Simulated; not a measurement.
# CH5ClFNOSi2: molecular dynamics, part 2 of 2

The plan is to follow the molecule's vibrations and see whether its bonds hold. The start is relaxed first. Runs: 97 steps of 0.5 fs under a Langevin thermostat at 500 K; 158 steps of 1 fs at constant energy (fourth-order Milne integrator), with velocities drawn for 50 K. SMILES of the start: F[Si]1(Cl)OCN1[SiH3].

RKS r2SCAN/STO-3G. Earlier steps stand in the parts before.

**8. The output, continued: dynamics from the start**

Output, continued, shortened:

```text
md step    79: t =    79.00 fs  T =    14.2 K  F+E_penalty+E_count = -35230.35290972 eV  E_kin = 0.018331 eV  conserved = -35230.33457848 eV  (21 SCF iters)
[...]
md step    99: t =    99.00 fs  T =    20.2 K  F+E_penalty+E_count = -35230.36068991 eV  E_kin = 0.026118 eV  conserved = -35230.33457142 eV  (22 SCF iters)
[...]
md step   119: t =   119.00 fs  T =    31.4 K  F+E_penalty+E_count = -35230.37515345 eV  E_kin = 0.040558 eV  conserved = -35230.33459521 eV  (21 SCF iters)
[...]
md step   139: t =   139.00 fs  T =    11.2 K  F+E_penalty+E_count = -35230.34904270 eV  E_kin = 0.014450 eV  conserved = -35230.33459243 eV  (21 SCF iters)
[...]
md step   157: t =   157.00 fs  T =    16.0 K  F+E_penalty+E_count = -35230.35523865 eV  E_kin = 0.020656 eV  conserved = -35230.33458276 eV  (20 SCF iters)
[...]
Atom 2 at     0.668229    -3.070991     0.125579 Å, force     0.071240    -0.142625    -0.045407 eV/Å
Atom 3 at    -1.911677    -1.049326     0.131399 Å, force     0.263076    -0.073415    -0.007680 eV/Å
Atom 4 at    -1.331955     0.206284    -0.444732 Å, force    -0.381183     0.243619     0.488068 eV/Å
Atom 5 at     0.048235     0.132872     0.144789 Å, force     0.092142     0.127749    -0.108037 eV/Å
Atom 6 at     1.373073     1.205731    -0.295587 Å, force    -0.558590     0.142720    -0.058421 eV/Å
Atom 7 at    -1.939587     1.067720    -0.054472 Å, force     0.170333     0.066747    -0.199783 eV/Å
Atom 8 at    -1.378730     0.225648    -1.562399 Å, force     0.102032    -0.113281    -0.028946 eV/Å
Atom 9 at     1.190881     2.489415     0.361048 Å, force     0.038195    -0.018568    -0.101601 eV/Å
Atom 10 at     1.370060     1.402883    -1.734755 Å, force     0.011374     0.016934     0.089191 eV/Å
Atom 11 at     2.614216     0.633572     0.134029 Å, force     0.243886    -0.243627     0.135690 eV/Å
Dipole moment:    -0.004850     0.648998     0.085567 e Å
```

Wall time 14 min (1 thread of an Arm CPU, shared host); peak memory 0.14 GiB.

**9. What the atoms did**

One step in 12; energies are changes from step 0:

```csv
time (fs),T (K),potential energy change (meV/atom),total energy change (meV/atom)
0.0,50,0.0,0.00
12.0,34,1.8,0.00
24.0,22,3.0,0.00
36.0,19,3.3,0.00
48.0,28,2.4,0.00
60.0,36,1.5,0.00
72.0,28,2.3,0.00
84.0,13,4.0,0.00
96.0,14,3.9,0.00
108.0,23,3.0,0.00
120.0,29,2.2,0.00
132.0,26,2.6,0.00
144.0,14,3.8,0.00
156.0,15,3.8,0.00
158.0,18,3.4,0.00
```

time (fs), T (K) and a bar:
```
      0.0         50 ##############################
      7.0         28 #############
     14.0         35 ##################
     21.0         21 #######
     27.0         24 ##########
     34.0         19 ######
     41.0         27 ############
     48.0         28 #############
     55.0         30 ##############
     62.0         33 #################
     69.0         26 ###########
     76.0         22 ########
     82.0         12 
     89.0         19 #####
     96.0         14 #
    103.0         29 #############
    110.0         21 #######
    117.0         34 #################
    124.0         20 #######
    131.0         26 ###########
    137.0         17 ####
    144.0         14 ##
    151.0         15 ###
    158.0         18 #####
```

Maxima of the velocity power spectrum (cm⁻¹, relative height; resolution about 420 cm⁻¹): 1110 (72), 2690 (14).

**10. Positions and forces**

Positions (Å) and forces (eV/Å):

```xyz
12
time_fs=20.0 T=24 dE=0.0339
F    -0.332   -1.611    2.460   -0.114    0.060    0.120
Si   -0.391   -1.369    0.866    0.224   -0.086   -0.272
Cl    0.709   -3.024    0.111    0.013   -0.100   -0.048
O    -1.921   -1.056    0.111    0.121    0.250    0.331
C    -1.363    0.251   -0.378    0.043   -0.464   -0.439
N     0.020    0.167    0.208   -0.119    0.328    0.209
Si    1.390    1.138   -0.325   -0.425    0.066   -0.200
H    -1.996    1.106   -0.030    0.131    0.030    0.142
H    -1.358    0.251   -1.495   -0.071    0.166   -0.148
H     1.132    2.545   -0.066    0.021   -0.140    0.050
H     1.609    0.997   -1.758   -0.007   -0.051    0.139
H     2.536    0.679    0.411    0.183   -0.060    0.116
12
time_fs=40.0 T=23 dE=0.0348
F    -0.330   -1.600    2.459   -0.104    0.121   -0.321
Si   -0.377   -1.375    0.850   -0.110    0.174    0.195
Cl    0.708   -3.035    0.123    0.138   -0.269   -0.142
O    -1.913   -1.040    0.110   -0.006   -0.224    0.079
C    -1.363    0.257   -0.390   -0.291    0.020    0.579
N     0.016    0.165    0.191    0.047   -0.006   -0.085
Si    1.375    1.138   -0.317    0.412   -0.190    0.343
H    -1.962    1.088    0.063    0.010    0.138   -0.157
H    -1.436    0.340   -1.500    0.184   -0.071   -0.137
H     1.181    2.504    0.105   -0.019    0.188   -0.019
H     1.531    1.104   -1.752    0.003    0.025   -0.189
H     2.560    0.590    0.332   -0.265    0.096   -0.144
12
time_fs=59.0 T=36 dE=0.0187
F    -0.347   -1.573    2.431    0.002   -0.038    0.351
Si   -0.366   -1.365    0.838   -0.006   -0.390   -0.213
Cl    0.716   -3.066    0.124   -0.092    0.148    0.003
O    -1.918   -1.038    0.140   -0.021    0.073    0.007
C    -1.369    0.252   -0.384   -0.175    0.088    0.257
N     0.012    0.173    0.195    0.079    0.178   -0.053
Si    1.372    1.146   -0.307   -0.118    0.341   -0.317
H    -1.959    1.125    0.009    0.026   -0.163   -0.075
H    -1.403    0.282   -1.498    0.025    0.012   -0.217
H     1.253    2.507    0.199    0.006   -0.162   -0.056
H     1.444    1.201   -1.762    0.001    0.009    0.186
H     2.541    0.513    0.232    0.274   -0.097    0.127
12
time_fs=79.0 T=14 dE=0.0463
F    -0.364   -1.550    2.433    0.091   -0.132   -0.182
Si   -0.357   -1.384    0.820   -0.031    0.390    0.370
Cl    0.719   -3.088    0.122   -0.068    0.118   -0.013
O    -1.925   -1.032    0.172   -0.093    0.060   -0.046
C    -1.385    0.242   -0.387    0.357   -0.015   -0.179
N     0.004    0.194    0.203    0.099   -0.142    0.147
Si    1.385    1.167   -0.306   -0.197   -0.205    0.149
H    -2.005    1.132   -0.087    0.158   -0.255    0.121
H    -1.355    0.201   -1.502   -0.203    0.090   -0.252
H     1.311    2.489    0.272    0.005    0.094    0.096
H     1.395    1.326   -1.741    0.023   -0.062   -0.171
H     2.583    0.487    0.154   -0.141    0.061   -0.042
12
time_fs=99.0 T=20 dE=0.0385
F    -0.364   -1.551    2.429    0.089   -0.123    0.259
Si   -0.357   -1.374    0.830    0.127   -0.061   -0.088
Cl    0.713   -3.095    0.121   -0.157    0.272    0.074
O    -1.923   -1.029    0.177    0.118   -0.123   -0.296
C    -1.363    0.222   -0.410   -0.105    0.721    0.580
N     0.021    0.183    0.191   -0.197   -0.361   -0.118
Si    1.373    1.178   -0.302    0.275   -0.124   -0.025
H    -1.954    1.102   -0.032    0.040   -0.154   -0.223
H    -1.382    0.242   -1.526   -0.020   -0.166   -0.132
H     1.345    2.474    0.353   -0.069   -0.015   -0.082
H     1.358    1.359   -1.744   -0.014    0.058    0.089
H     2.572    0.470    0.106   -0.086    0.078   -0.037
12
time_fs=118.0 T=33 dE=0.0215
F    -0.347   -1.573    2.452    0.047    0.030   -0.124
Si   -0.354   -1.374    0.844   -0.271    0.015    0.029
Cl    0.694   -3.078    0.126    0.028   -0.033   -0.015
O    -1.908   -1.033    0.147   -0.041    0.024    0.037
C    -1.350    0.236   -0.417   -0.082    0.024    0.257
N     0.034    0.150    0.158    0.041   -0.030   -0.023
Si    1.365    1.180   -0.300   -0.124    0.281   -0.082
H    -1.927    1.132   -0.048    0.074   -0.272   -0.100
H    -1.392    0.230   -1.536    0.057    0.030   -0.013
H     1.249    2.456    0.378    0.082    0.038   -0.002
H     1.319    1.423   -1.726    0.033   -0.009   -0.052
H     2.591    0.528    0.072    0.155   -0.100    0.087
12
time_fs=138.0 T=13 dE=0.0474
F    -0.321   -1.591    2.463   -0.074    0.115   -0.096
Si   -0.373   -1.376    0.858    0.214   -0.065    0.010
Cl    0.676   -3.063    0.130    0.095   -0.227   -0.073
O    -1.904   -1.049    0.123   -0.119    0.101    0.299
C    -1.334    0.227   -0.411   -0.230   -0.169   -0.454
N     0.055    0.120    0.133   -0.031    0.485    0.250
Si    1.366    1.201   -0.302    0.341   -0.373    0.198
H    -1.937    1.114   -0.066    0.233   -0.179    0.055
H    -1.360    0.202   -1.529   -0.073    0.183   -0.100
H     1.265    2.488    0.358   -0.070   -0.011    0.084
H     1.351    1.448   -1.729   -0.009   -0.068   -0.049
H     2.599    0.536    0.109   -0.278    0.208   -0.124
12
time_fs=158.0 T=18 dE=0.0409
F    -0.309   -1.587    2.461   -0.068    0.110    0.048
Si   -0.369   -1.370    0.862    0.016   -0.116   -0.211
Cl    0.668   -3.071    0.126    0.071   -0.143   -0.045
O    -1.912   -1.049    0.131    0.263   -0.073   -0.008
C    -1.332    0.206   -0.445   -0.381    0.244    0.488
N     0.048    0.133    0.145    0.092    0.128   -0.108
Si    1.373    1.206   -0.296   -0.559    0.143   -0.058
H    -1.940    1.068   -0.054    0.170    0.067   -0.200
H    -1.379    0.226   -1.562    0.102   -0.113   -0.029
H     1.191    2.489    0.361    0.038   -0.019   -0.102
H     1.370    1.403   -1.735    0.011    0.017    0.089
H     2.614    0.634    0.134    0.244   -0.244    0.136
```

Reading of run 2. The temperature starts at 50 K and averages 20 K in the second half, where it ranges from 11 to 34 K; a mean near half the start is what vibrations about a minimum give, since they share energy equally between motion and strain. The total energy strays from its start by at most 0.01 meV/atom, 0.4 % of the mean kinetic energy, so a step of 1 fs is short enough over this time. The bonds all hold.

**11. Summary of results**

The summary covers parts 1 to 2.

| quantity | value |
| --- | --- |
| relaxation of the start | 12 moves, 2.025 eV lower |
| run 1: length | 97 steps of 0.5 fs |
| run 1: temperature, first and last step | 458 and 260 K |
| run 1: temperature, second half | mean 264 K, from 170 to 356 K |
| run 1: potential energy, second half | +27 meV/atom from this run's first step |
| run 1: bonds formed or broken | 0 |
| run 2: length | 158 steps of 1 fs |
| run 2: temperature, first and last step | 50 and 18 K |
| run 2: temperature, second half | mean 20 K, from 11 to 34 K |
| run 2: potential energy, second half | +3 meV/atom from this run's first step |
| run 2: largest change of the total energy | 0.01 meV/atom |
| run 2: bonds formed or broken | 0 |

What this shows: Mean temperatures of the second halves: 264 K, 20 K. No bond formed or broke in any run. Averages from a run of 158 fs with 12 atoms are rough. The nuclei move classically, without zero-point motion, which matters most for hydrogen. In so small a basis the energies are only a sketch.
